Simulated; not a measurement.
# SrB3Te: what a guessed cell relaxes into

The task: take a trial cell of SrB3Te to zero force and stress.

Program: an electronic-structure code. Level of theory: DFT PBE, scalar-relativistic, plane waves, PAW. These are calculated values, not measurements.

2 further runs of the same task are left out: 1 that didn't finish, 1 set aside as unsound or not needed.

## 1. The structure to begin with

It takes space group Pm-3m (No. 221, cubic). Conventional cell: a = 4.295 Å, b = 4.295 Å, c = 4.295 Å, α = 90.00°, β = 90.00°, γ = 90.00°. Around Sr (site symmetry m-3m) lie 12 B at 3.04 Å. Around B (site symmetry 4/mmm) lie 2 Te at 2.15 Å and 4 Sr at 3.04 Å and 8 B at 3.04 Å. Around Te (site symmetry m-3m) lie 6 B at 2.15 Å.

As a file:

```cif
data_structure
_symmetry_space_group_name_H-M 'Pm-3m'
_symmetry_Int_Tables_number 221
_cell_length_a 4.2945
_cell_length_b 4.2945
_cell_length_c 4.2945
_cell_angle_alpha 90.000
_cell_angle_beta 90.000
_cell_angle_gamma 90.000
_cell_volume 79.20
loop_
_atom_site_label
_atom_site_type_symbol
_atom_site_symmetry_multiplicity
_atom_site_Wyckoff_symbol
_atom_site_fract_x
_atom_site_fract_y
_atom_site_fract_z
_atom_site_occupancy
Sr1 Sr 1 a 0.00000 0.00000 0.00000 1
B1 B 3 c 0.00000 0.50000 0.50000 1
Te1 Te 1 b 0.50000 0.50000 0.50000 1
```

Recipe of the guess: species swapped into a database cell of SmBPd3 (Pm-3m, No. 221), with Sr on the Sm sites, Te on the B sites and B on the Pd sites. Its size is a rough estimate.

## 2. Probe: one point on a coarse mesh

input.yaml reads:

```yaml
crystal:
  lattice:
    - [4.29452704, 0.0, 0.0]
    - [0.0, 4.29452704, 0.0]
    - [0.0, 0.0, 4.29452704]
  atoms:
    - { symbol: Sr, position: [0.0, 0.0, 0.0] }
    - { symbol: B, position: [0.0, 0.5, 0.5] }
    - { symbol: B, position: [0.5, 0.0, 0.5] }
    - { symbol: B, position: [0.5, 0.5, 0.0] }
    - { symbol: Te, position: [0.5, 0.5, 0.5] }
basis:
  ecutwfc: 420
kpoints:
  mp_grid: { grid: [4, 4, 4] }
hamiltonian:
  xc: pbe
scf:
  occupations: { method: gaussian, width: 0.1 }
  lower_state_search: "off"
output:
  forces: true
  stress: true
  eigenvalues: true
```

The run is started by

```sh
> dft run input.yaml --threads 1 --pin off --max-ram 2048MiB --backend cpu --events-out ev --progress --plain --runs-dir out
```

Output, cut to the lines that bear on the results:

```text
Warning: RAYON_NUM_THREADS=1 ignored (pool sized by the plan → 1); use --threads N
[...]
Pseudopotentials: kind: paw
Pseudopotential: Sr, paw, valence charge 10, recommended cutoff 420 eV (normal), Sr.paw
Pseudopotential: B, paw, valence charge 3, recommended cutoff 420 eV (normal), B.paw
Pseudopotential: Te, paw, valence charge 16, recommended cutoff 420 eV (normal), Te.paw
Functional definition: PBE
[...]
Crystal: 5 atoms, lattice volume = 79.204 Å³
Basis set: ecut = 420 eV, 1551 PW (Γ), exchange–correlation on 60×60×60 points (8 copies of the dense FFT grid, shifted against one another)
Bands: 23, of which v1, the nominal top of the filled ones, is band 18 counted from 1 (17 counted from 0)
Symmetry: 48 space group operations
[...]
SCF converged after 7 iterations
Free energy (F): -10983.174518 eV
[...]
E sigma→0 (E₀):  -10983.164938 eV
Entropy (-TS):   -0.019160 eV (-3.832 meV/atom)
Fermi energy:    10.498917 eV
[...]
--- Forces (eV/Å), atoms counted from 1 ---
  atom   1  Sr    -0.00000000     0.00000000     0.00000000
  atom   2  B      0.00000000     0.00000000     0.00000000
  atom   3  B      0.00000000     0.00000000    -0.00000000
  atom   4  B     -0.00000000     0.00000000    -0.00000000
  atom   5  Te     0.00000000    -0.00000000     0.00000000
[...]
--- Stress (GPa, compression-positive) ---
       16.971753       0.000000       0.000000
       -0.000000      16.971753      -0.000000
        0.000000       0.000000      16.971753
  P = ⅓ Tr σ = 16.9718 GPa (169.718 kbar)
--- Band table (eV; the first three rows and the last of 10) ---
[... band rows left out ...]
[...]
```

Wall time 1.2 s (1 thread of Arm Neoverse V2, shared host); peak memory 0.31 GiB.

From the probe: pressure 17.0 GPa, largest force 0.00 eV/Å, gap on this mesh none (metal). A guess like this is first relaxed loosely on the coarse mesh.

[end of part 1 of 3]
